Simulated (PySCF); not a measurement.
# C4H12AlNSi: runs on many settings

Aim: see how C4H12AlNSi (`[SiH3]N[C@@H]1CC[CH2][AlH]1`) answers to the choice of functional, basis, grid and SCF options, and what happens with inputs that are wrong on purpose.

Programs: PySCF 2.14.0, with density-fitted response routines of our own. Each step states its level of theory. These are calculated values for one molecule in the gas phase, unless marked as measured. Atoms are numbered from 0 throughout.

## 1. The molecule as given

19 atoms, charge 0, multiplicity 1; geometry from: GFN2-xTB.

Bonds of the start (Å): Si0–N1 1.70, N1–C2 1.46, C2–C3 1.55, C3–C4 1.53, C4–C5 1.55, C5–Al6 2.00, Al6–C2 2.03, Si0–H7 1.47, Si0–H8 1.51, Si0–H9 1.46, N1–H10 1.01, C2–H11 1.10, C3–H12 1.10, C3–H13 1.09, C4–H14 1.09, C4–H15 1.09, C5–H16 1.10, C5–H17 1.10, Al6–H18 1.54.

## 2. Excited states and response: LDA/6-31G

What the job is given:

```
{"job": {"kind": "uv", "xc": "LDA", "basis": "6-31G", "nstates": 3, "ntriplets": 0, "tda": false}, "charge": 0, "multiplicity": 1}
Si     2.331473     0.402587    -0.213240
N      1.489589    -0.715771     0.749381
C      0.090973    -0.587942     1.157921
C     -0.882879    -1.232795     0.140276
C     -1.128645    -0.315260    -1.065190
C     -1.699906     1.047512    -0.610648
Al    -0.541647     1.333647     0.993493
H      2.383775     0.167432    -1.666929
H      1.519464     1.654106     0.017899
H      3.700179     0.507146     0.292973
H      1.833224    -1.664208     0.815808
H     -0.006634    -1.158164     2.095765
H     -0.506034    -2.202864    -0.202753
H     -1.836638    -1.403430     0.650414
H     -0.173845    -0.155706    -1.573426
H     -1.798298    -0.814030    -1.773260
H     -2.763781     0.915797    -0.363631
H     -1.682701     1.749319    -1.452049
H     -0.337471     2.481874     1.999737
```

With the program's defaults for keys left out, this is: TDDFT LDA/6-31G, vertical, gas phase, core orbitals frozen in the response.

On the command line:

```console
$ OMP_NUM_THREADS=1 python probes_run.py task.json out
```

This one command runs all jobs of the session in turn.

The program printed:

```text
coarse grid: 16096 points
cycle   1  E = -741.8978403921  dE =  5.682e-01  |g| = 7.734e-01  |ddm| = 3.967e+00
cycle   2  E = -741.0121306491  dE =  8.857e-01  |g| = 1.847e+00  |ddm| = 3.931e+00
cycle   3  E = -742.0331544903  dE = -1.021e+00  |g| = 3.349e-01  |ddm| = 3.478e+00
cycle   4  E = -742.0622121048  dE = -2.906e-02  |g| = 1.077e-01  |ddm| = 5.800e-01
cycle   5  E = -742.0649170749  dE = -2.705e-03  |g| = 3.249e-02  |ddm| = 2.012e-01
cycle   6  E = -742.0653805346  dE = -4.635e-04  |g| = 6.349e-03  |ddm| = 7.575e-02
cycle   7  E = -742.0653932682  dE = -1.273e-05  |g| = 2.166e-03  |ddm| = 1.290e-02
cycle   8  E = -742.0653944869  dE = -1.219e-06  |g| = 5.253e-04  |ddm| = 2.883e-03
final grid: 144104 points
cycle   9  E = -741.9916727449  dE = -2.095e-05  |g| = 5.048e-03  |ddm| = 2.990e-02
cycle  10  E = -741.9916569249  dE =  1.582e-05  |g| = 9.058e-03  |ddm| = 1.754e-02
cycle  11  E = -741.9916795842  dE = -2.266e-05  |g| = 8.397e-04  |ddm| = 1.221e-02
cycle  12  E = -741.9916797766  dE = -1.925e-07  |g| = 3.059e-04  |ddm| = 1.608e-03
cycle  13  E = -741.9916798000  dE = -2.338e-08  |g| = 5.673e-05  |ddm| = 4.875e-04
cycle  14  E = -741.9916798011  dE = -1.115e-09  |g| = 1.477e-05  |ddm| = 1.168e-04
cycle  15  E = -741.9916798012  dE = -5.798e-11  |g| = 3.925e-06  |ddm| = 2.282e-05
converged SCF energy = -741.9916798012

Static polarisability (au): isotropic 95.593, principal 83.761 96.424 106.594

Singlet excitations
state   eV       nm        f      main configurations
  1   2.8690    432.2   0.00231   H->L 1.00
  2   3.9788    311.6   0.00009   H-1->L 1.00
  3   4.4482    278.7   0.00211   H-2->L 1.00
```

Wall time 16 s (1 thread of Arm Neoverse V1, shared host).

The orbitals next to the gap, with their largest atomic shares:

| orbital | eV | atoms |
| --- | --- | --- |
| HOMO−3 | -7.50 | C4 21 %, C3 15 %, H14 15 % |
| HOMO−2 | -6.29 | Al6 23 %, H18 19 %, C5 19 % |
| HOMO−1 | -5.85 | C5 26 %, C2 25 %, Al6 18 % |
| HOMO | -4.78 | N1 57 %, C2 10 %, C3 10 % |
| LUMO | -1.97 | Al6 67 %, Si0 22 % |
| LUMO+1 | 0.03 | Si0 43 %, Al6 23 %, N1 13 % |
| LUMO+2 | 0.37 | Al6 54 %, C5 18 %, Si0 10 % |

With each of the 3 states as a Gaussian band of 0.4 eV half-width at 1/e, the curve within the window shown has maxima at 432 nm (ε 94), 279 nm (ε 86) L/(mol cm). Beyond the last state computed it falls off for lack of states. The curve at chosen wavelengths:

```tsv
nm	ε (L/mol/cm)
261	49
272	80
284	83
295	61
307	33
318	16
329	8
341	6
352	8
364	16
375	29
386	45
398	64
409	79
421	90
432	94
443	91
455	82
466	71
478	58
489	47
500	36
512	27
523	20
535	14
546	10
```

Further results of this job:

| property | computed |
| --- | --- |
| dipole moment (D) | 1.48 |
| polarisability (Å³) | 14.17 |
| HOMO–LUMO gap (eV) | 2.81 |
| −ε(HOMO) (eV) | 4.78 |

## 3. Spin-spin couplings: KT2/def2-SVP

Settings changed since step 2:

```diff
@@ -1,2 +1,2 @@
-{"job": {"kind": "uv", "xc": "LDA", "basis": "6-31G", "nstates": 3, "ntriplets": 0, "tda": false}, "charge": 0, "multiplicity": 1}
+{"job": {"kind": "j", "xc": "KT2", "basis": "def2-SVP"}, "charge": 0, "multiplicity": 1}
 Si     2.331473     0.402587    -0.213240
```

Level: KT2/def2-SVP indirect spin-spin coupling, non-relativistic, gas phase.

The program printed:

```text
coarse grid: 16096 points
cycle   1  E = -754.1952954648  dE =  4.415e-01  |g| = 6.572e-01  |ddm| = 4.340e+00
cycle   2  E = -753.8532388679  dE =  3.421e-01  |g| = 1.291e+00  |ddm| = 2.694e+00
cycle   3  E = -754.3159607103  dE = -4.627e-01  |g| = 1.425e-01  |ddm| = 2.041e+00
cycle   4  E = -754.3208803709  dE = -4.920e-03  |g| = 7.392e-02  |ddm| = 3.007e-01
cycle   5  E = -754.3222235373  dE = -1.343e-03  |g| = 1.719e-02  |ddm| = 1.107e-01
cycle   6  E = -754.3223172224  dE = -9.369e-05  |g| = 3.217e-03  |ddm| = 2.887e-02
cycle   7  E = -754.3223198261  dE = -2.604e-06  |g| = 1.175e-03  |ddm| = 5.065e-03
final grid: 144104 points
cycle   8  E = -754.4364971312  dE = -3.951e-05  |g| = 1.940e-02  |ddm| = 7.666e-02
cycle   9  E = -754.4362381775  dE =  2.590e-04  |g| = 3.595e-02  |ddm| = 6.673e-02
cycle  10  E = -754.4365981866  dE = -3.600e-04  |g| = 2.671e-03  |ddm| = 4.656e-02
cycle  11  E = -754.4366000245  dE = -1.838e-06  |g| = 7.928e-04  |ddm| = 4.465e-03
cycle  12  E = -754.4366001972  dE = -1.727e-07  |g| = 1.207e-04  |ddm| = 1.189e-03
cycle  13  E = -754.4366002013  dE = -4.088e-09  |g| = 3.058e-05  |ddm| = 2.445e-04
cycle  14  E = -754.4366002015  dE = -2.906e-10  |g| = 9.447e-06  |ddm| = 6.298e-05
converged SCF energy = -754.4366002015

Indirect spin-spin couplings (Hz)
  i      j    bonds     total        FC       PSO       DSO        SD
  0 Si   1 N    1     27.416    29.518    -2.353     0.044     0.208
  0 Si   2 C    2     -3.199    -3.743     0.534     0.011    -0.001
  0 Si   3 C    3      0.853     0.870    -0.022     0.012    -0.008
  0 Si   4 C    4      0.252     0.249     0.004    -0.017     0.017
  0 Si   5 C    4      0.941     0.939    -0.022     0.003     0.021
  0 Si   6 Al   3     -2.355    -1.821    -0.748    -0.022     0.236
  0 Si   7 H    1   -177.232  -177.547     0.798    -0.263    -0.220
  0 Si   8 H    1   -128.734  -128.819     0.413    -0.392     0.064
  0 Si   9 H    1   -187.991  -188.372     0.880    -0.247    -0.252
  0 Si  10 H    2     -6.669    -7.478     0.527     0.334    -0.052
  0 Si  11 H    3    -10.982   -11.046    -0.174     0.301    -0.064
  0 Si  12 H    4     -0.306    -0.293    -0.069     0.079    -0.023
  0 Si  15 H    5      0.263     0.204    -0.105     0.143     0.020
  0 Si  16 H    5      0.357     0.269    -0.122     0.189     0.021
  0 Si  18 H    4     -0.254    -0.269    -0.042     0.056    -0.000
  1 N    2 C    1    -14.354   -13.820    -0.000    -0.122    -0.411
  1 N    3 C    2      0.550     0.421     0.153    -0.022    -0.001
  1 N    4 C    3      0.555     0.561    -0.001    -0.011     0.006
  1 N    5 C    3     -0.330    -0.326    -0.006     0.010    -0.007
  1 N    6 Al   2     -0.024    -0.121     0.069    -0.013     0.042
  1 N    7 H    2     -3.898    -4.011    -0.017     0.136    -0.006
  1 N    8 H    2     -4.817    -4.898     0.070    -0.009     0.020
  1 N    9 H    2     -8.619    -8.748     0.047     0.079     0.003
  1 N   10 H    1    -97.654   -94.337    -2.543    -0.480    -0.294
  1 N   11 H    2      1.523     1.669    -0.120    -0.028     0.002
  1 N   12 H    3     -4.655    -4.571    -0.025    -0.087     0.028
  1 N   13 H    3     -5.897    -5.999    -0.020     0.131    -0.009
  1 N   16 H    4      0.320     0.282    -0.072     0.106     0.003
  1 N   18 H    3      0.266     0.228    -0.020     0.050     0.009
  2 C    3 C    1     57.433    57.696    -0.532     0.270         -
  2 C    4 C    2     -0.325    -0.281    -0.101     0.057         -
  2 C    5 C    2     12.212    12.313    -0.128     0.027         -
  2 C    6 Al   1    102.175   103.028    -1.008     0.155         -
  2 C    7 H    3     -0.835    -0.648     0.032    -0.219         -
  2 C    8 H    3      3.412     3.344    -0.144     0.213         -
  2 C    9 H    3      5.864     6.167     0.035    -0.338         -
  2 C   10 H    2     -2.916    -3.116     0.424    -0.224         -
  2 C   11 H    1    189.439   187.897     0.405     1.137         -
  2 C   12 H    2     -7.222    -7.346     0.110     0.015         -
  2 C   13 H    2     -0.764    -0.914     0.058     0.092         -
  2 C   14 H    3      2.580     2.457    -0.061     0.184         -
  2 C   15 H    3      9.352     9.471     0.218    -0.337         -
  2 C   16 H    3     -1.551    -1.500     0.063    -0.114         -
  2 C   17 H    3      2.583     2.729     0.122    -0.268         -
  2 C   18 H    2     17.801    18.061    -0.079    -0.181         -
  3 C    4 C    1     69.366    69.526    -0.402     0.242         -
  3 C    5 C    2     -1.090    -0.955    -0.172     0.038         -
  3 C    6 Al   2      6.873     6.891    -0.058     0.040         -
  3 C    7 H    4      0.777     0.786     0.004    -0.014         -
  3 C    8 H    4     -0.512    -0.498     0.044    -0.058         -
  3 C    9 H    4      1.602     1.783     0.124    -0.305         -
  3 C   10 H    3     -0.464    -0.620     0.134     0.021         -
  3 C   11 H    2     -2.723    -2.694    -0.079     0.049         -
  3 C   12 H    1    169.848   168.283     0.549     1.016         -
  3 C   13 H    1    155.021   153.341     0.652     1.028         -
  3 C   14 H    2     -6.946    -7.076     0.071     0.059         -
  3 C   15 H    2     -4.040    -4.048     0.055    -0.048         -
  3 C   16 H    3      0.245     0.176     0.045     0.024         -
  3 C   17 H    3     12.233    12.364     0.235    -0.366         -
  3 C   18 H    3      4.147     4.417     0.073    -0.343         -
  4 C    5 C    1     55.682    55.624    -0.163     0.221         -
  4 C    6 Al   2      0.317     0.345    -0.067     0.039         -
  4 C    7 H    5      1.281     1.242    -0.127     0.166         -
  4 C    9 H    5     -0.192     0.003     0.077    -0.271         -
  4 C   11 H    3      9.958    10.072     0.238    -0.352         -
  4 C   12 H    2     -2.775    -2.830     0.087    -0.032         -
  4 C   13 H    2     -6.673    -6.751     0.089    -0.011         -
  4 C   14 H    1    154.932   153.204     0.653     1.074         -
  4 C   15 H    1    175.167   173.638     0.594     0.935         -
  4 C   16 H    2     -7.431    -7.529     0.127    -0.029         -
  4 C   17 H    2     -5.437    -5.537     0.154    -0.054         -
  4 C   18 H    3      4.461     4.748     0.081    -0.368         -
  5 C    6 Al   1    100.795   103.477    -2.801     0.119         -
  5 C    8 H    5      0.610     0.525    -0.097     0.182         -
  5 C    9 H    5     -0.431    -0.260     0.083    -0.254         -
  5 C   10 H    4      1.414     1.509     0.227    -0.322         -
  5 C   11 H    3      1.234     1.377     0.131    -0.274         -
  5 C   12 H    3      9.918    10.048     0.252    -0.382         -
  5 C   13 H    3      3.117     2.956     0.056     0.105         -
  5 C   14 H    2     -3.206    -3.362     0.169    -0.012         -
  5 C   15 H    2     -6.899    -6.980     0.215    -0.133         -
  5 C   16 H    1    155.176   153.076     1.251     0.849         -
  5 C   17 H    1    171.989   170.068     1.107     0.814         -
  5 C   18 H    2     19.691    20.101    -0.093    -0.317         -
  6 Al   7 H    4      0.484     0.576     0.043    -0.135         -
  6 Al   8 H    4      4.255     3.818    -0.150     0.586         -
  6 Al   9 H    4     -1.044    -0.966     0.135    -0.213         -
  6 Al  10 H    3     10.073    10.049     0.464    -0.440         -
  6 Al  11 H    2     -0.689    -0.679     0.129    -0.139         -
  6 Al  12 H    3     11.896    12.036     0.224    -0.364         -
  6 Al  13 H    3     -0.283    -0.224    -0.070     0.011         -
  6 Al  14 H    3      0.316     0.414    -0.158     0.060         -
  6 Al  15 H    3     14.135    14.281     0.223    -0.369         -
  6 Al  16 H    2     -0.150     0.016    -0.060    -0.106         -
  6 Al  17 H    2     -1.447    -1.103    -0.169    -0.175         -
  6 Al  18 H    1    247.707   249.424    -2.012     0.295         -
  7 H    8 H    2      2.802     3.889     0.223    -1.310         -
  7 H    9 H    2     18.272    19.724     0.469    -1.921         -
  7 H   10 H    3     -2.288    -1.658     0.480    -1.109         -
  7 H   11 H    4      2.232     2.971     0.838    -1.577         -
  7 H   13 H    5     -0.282     0.093     0.675    -1.050         -
  7 H   14 H    6      0.771    -0.331    -1.448     2.549         -
  7 H   15 H    6      0.292     0.224     0.233    -0.166         -
  7 H   18 H    5      0.468     1.164     0.278    -0.973         -
  8 H    9 H    2     -2.589    -1.095     0.335    -1.829         -
  8 H   10 H    3      7.531     8.883     1.460    -2.812         -
  8 H   11 H    4      0.218     0.620     0.696    -1.098         -
  8 H   12 H    5     -0.427    -0.080     0.575    -0.922         -
  8 H   13 H    5     -0.457    -0.057     0.653    -1.053         -
  8 H   14 H    6      0.598    -0.122    -0.835     1.556         -
  8 H   15 H    6     -0.379    -0.173     0.607    -0.812         -
  8 H   17 H    6      0.356    -0.044    -0.268     0.668         -
  8 H   18 H    5     -0.199    -0.693    -0.468     0.962         -
  9 H   10 H    3     -1.697    -1.366     0.322    -0.652         -
  9 H   11 H    4     -0.934    -0.422     0.578    -1.090         -
  9 H   12 H    5     -0.718    -0.136     0.412    -0.994         -
  9 H   13 H    5      0.243     0.872     0.680    -1.310         -
  9 H   14 H    6     -0.607     0.356     0.070    -1.034         -
  9 H   15 H    6     -0.371     0.257     0.547    -1.175         -
  9 H   16 H    6     -0.799    -0.179     0.529    -1.149         -
  9 H   17 H    6     -0.571    -0.008     0.301    -0.864         -
  9 H   18 H    5     -0.749    -0.436     0.130    -0.443         -
 10 H   11 H    3      3.571     3.161     0.141     0.269         -
 10 H   12 H    4      0.672     0.055    -0.869     1.486         -
 10 H   13 H    4     -0.953    -0.677     0.898    -1.175         -
 10 H   16 H    5     -0.532    -0.109     0.889    -1.312         -
 10 H   17 H    5     -0.383     0.078     0.850    -1.311         -
 10 H   18 H    4      1.539     2.183     0.796    -1.440         -
 11 H   12 H    3      0.599     0.562     0.409    -0.373         -
 11 H   13 H    3      3.361     2.930    -0.193     0.624         -
 11 H   14 H    4     -1.190    -0.730     1.088    -1.548         -
 11 H   15 H    4      0.577     0.996     1.148    -1.567         -
 11 H   17 H    4     -0.831    -0.200     0.977    -1.608         -
 11 H   18 H    3     -1.831    -1.399     0.190    -0.622         -
 12 H   13 H    2    -13.200   -13.040     1.620    -1.780         -
 12 H   14 H    3      2.238     2.013     0.125     0.100         -
 12 H   15 H    3      1.388     1.288     0.118    -0.018         -
 12 H   16 H    4     -0.816    -0.461     0.979    -1.334         -
 12 H   17 H    4      1.255     1.690     1.164    -1.599         -
 12 H   18 H    4      0.752     1.569     0.715    -1.532         -
 13 H   14 H    3     11.019    11.740     1.735    -2.456         -
 13 H   15 H    3      2.672     2.607     0.253    -0.188         -
 13 H   16 H    4     -0.232    -0.760    -0.702     1.230         -
 13 H   17 H    4     -0.981    -0.563     1.066    -1.484         -
 13 H   18 H    4     -0.915    -0.150     0.255    -1.021         -
 14 H   15 H    2    -12.746   -12.641     1.601    -1.706         -
 14 H   16 H    3     10.843    11.527     1.698    -2.381         -
 14 H   17 H    3      3.741     3.432     0.025     0.284         -
 14 H   18 H    4     -1.047    -0.137     0.311    -1.221         -
 15 H   16 H    3      5.408     5.238     0.070     0.101         -
 15 H   17 H    3      0.518     0.604     0.485    -0.572         -
 15 H   18 H    4      1.973     2.794     0.699    -1.521         -
 16 H   17 H    2    -15.830   -15.887     1.913    -1.856         -
 16 H   18 H    3     -2.315    -1.573     0.277    -1.020         -
 17 H   18 H    3     -2.157    -1.486     0.297    -0.967         -
```

Run time: 37 s. Hardware: 1 thread of Arm Neoverse V1, shared host; peak memory 0.58 GiB.

The basis is not made for couplings: without tight functions at the nuclei these values are rough.

Couplings of 1 Hz or more, nine at most for each number of bonds, with means over like pairs (isotopes 27Al, 13C, 1H, 15N, 29Si):

| pair | bonds | J (Hz) | Fermi contact (Hz) | dihedral (°) |
| --- | --- | --- | --- | --- |
| Al6–H18 | 1 | 247.7 | 249.4 | – |
| C2–H11 | 1 | 189.4 | 187.9 | – |
| C4–H15 | 1 | 175.2 | 173.6 | – |
| C5–H17 | 1 | 172.0 | 170.1 | – |
| C3–H12 | 1 | 169.8 | 168.3 | – |
| Si0–H7 | 1 | -164.7 | -164.9 | – |
| C5–H16 | 1 | 155.2 | 153.1 | – |
| C3–H13 | 1 | 155.0 | 153.3 | – |
| C4–H14 | 1 | 154.9 | 153.2 | – |
| C5–H18 | 2 | 19.7 | 20.1 | – |
| C2–H18 | 2 | 17.8 | 18.1 | – |
| H16–H17 | 2 | -15.8 | -15.9 | – |
| H12–H13 | 2 | -13.2 | -13.0 | – |
| H14–H15 | 2 | -12.7 | -12.6 | – |
| C2–C5 | 2 | 12.2 | 12.3 | – |
| C4–H16 | 2 | -7.4 | -7.5 | – |
| C2–H12 | 2 | -7.2 | -7.3 | – |
| C3–H14 | 2 | -6.9 | -7.1 | – |
| Al6–H15 | 3 | 14.1 | 14.3 | 164 |
| C3–H17 | 3 | 12.2 | 12.4 | 169 |
| Al6–H12 | 3 | 11.9 | 12.0 | 160 |
| H13–H14 | 3 | 11.0 | 11.7 | -180 |
| Si0–H11 | 3 | -11.0 | -11.0 | -154 |
| H14–H16 | 3 | 10.8 | 11.5 | 164 |
| Al6–H10 | 3 | 10.1 | 10.0 | -180 |
| C4–H11 | 3 | 10.0 | 10.1 | 164 |
| C5–H12 | 3 | 9.9 | 10.0 | 178 |
| H15–H18 | 4 | 2.0 | 2.8 | – |
| H10–H18 | 4 | 1.5 | 2.2 | – |
| C5–H10 | 4 | 1.4 | 1.5 | – |
| H12–H17 | 4 | 1.3 | 1.7 | – |
| Al6–H7 | 4 | 1.2 | 1.1 | – |
| H11–H14 | 4 | -1.2 | -0.7 | – |
| H14–H18 | 4 | -1.0 | -0.1 | – |

The spin-dipole term was solved for some atoms only; pairs without it lack that part.

The response was solved for the nuclei of C, H, N, Si alone, so couplings that need other nuclei can be missing.

Quadrupole couplings from the field gradients of the same density:

| atom | isotope | eQq/h (MHz) | η |
| --- | --- | --- | --- |
| Al6 | 27Al | 38.7 | 0.34 |
| N1 | 14N | -4.613 | 0.36 |

## 4. TDDFT and polarisability: HF/6-31G

Settings changed since step 3:

```diff
@@ -1,2 +1,2 @@
-{"job": {"kind": "j", "xc": "KT2", "basis": "def2-SVP"}, "charge": 0, "multiplicity": 1}
+{"job": {"kind": "uv", "xc": "HF", "basis": "6-31G", "nstates": 3, "ntriplets": 2, "tda": true, "scf": {"guess": "huckel"}}, "charge": 0, "multiplicity": 1}
 Si     2.331473     0.402587    -0.213240
```

Method: TDA HF/6-31G, vertical, gas phase, core orbitals frozen in the response.

The program printed:

```text
final grid: 144104 points
cycle   1  E = -743.2158984021  dE = -2.312e+00  |g| = 1.046e+00  |ddm| = 3.911e+00
cycle   2  E = -743.4653043501  dE = -2.494e-01  |g| = 5.071e-01  |ddm| = 1.674e+00
cycle   3  E = -743.5393947355  dE = -7.409e-02  |g| = 6.767e-02  |ddm| = 6.169e-01
cycle   4  E = -743.5416769732  dE = -2.282e-03  |g| = 1.260e-02  |ddm| = 1.383e-01
cycle   5  E = -743.5417497487  dE = -7.278e-05  |g| = 5.291e-03  |ddm| = 2.462e-02
cycle   6  E = -743.5417645362  dE = -1.479e-05  |g| = 1.364e-03  |ddm| = 1.311e-02
cycle   7  E = -743.5417658393  dE = -1.303e-06  |g| = 3.889e-04  |ddm| = 4.172e-03
cycle   8  E = -743.5417659367  dE = -9.740e-08  |g| = 1.032e-04  |ddm| = 1.210e-03
cycle   9  E = -743.5417659448  dE = -8.137e-09  |g| = 2.884e-05  |ddm| = 3.554e-04
cycle  10  E = -743.5417659457  dE = -9.113e-10  |g| = 8.674e-06  |ddm| = 1.324e-04
converged SCF energy = -743.5417659457

Static polarisability (au): isotropic 84.361, principal 75.454 86.075 91.554

Singlet excitations
state   eV       nm        f      main configurations
  1   5.7390    216.0   0.00331   H->L 0.85
  2   6.6535    186.3   0.00403   H-1->L 0.58, H-2->L 0.17, H->L+2 0.09
  3   6.9328    178.8   0.00457   H-2->L 0.62, H->L+2 0.14

Triplet excitations (Tamm-Dancoff, eV): 5.3586 6.1807
```

Wall time 2.3 s (1 thread of Arm Neoverse V1, shared host).

Key values: HOMO -9.06 eV, LUMO 1.98 eV; lowest singlet 5.74 eV.

## 5. TDDFT and polarisability: TPSS/6-311G**

Settings changed since step 4:

```diff
@@ -1,2 +1,2 @@
-{"job": {"kind": "uv", "xc": "HF", "basis": "6-31G", "nstates": 3, "ntriplets": 2, "tda": true, "scf": {"guess": "huckel"}}, "charge": 0, "multiplicity": 1}
+{"job": {"kind": "uv", "xc": "TPSS", "basis": "6-311G**", "nstates": 6, "ntriplets": 5, "tda": true, "scf": {"max_cycle": 57}}, "charge": 1, "multiplicity": 3}
 Si     2.331473     0.402587    -0.213240
```

Method: TPSS/6-311G**.

The program printed:

```text
RuntimeError: Electron number 69 and spin 2 are not consistent
Note mol.spin = 2S = Nalpha - Nbeta, not 2S+1
```

Run time: 0.03 s. Hardware: 1 thread of Arm Neoverse V1, shared host.

Why it failed: Charge and multiplicity don't fit the number of electrons: an even count needs an odd multiplicity, and the reverse. The remedy is to mend the charge or the multiplicity.

(Continued in part 2 of 2.)
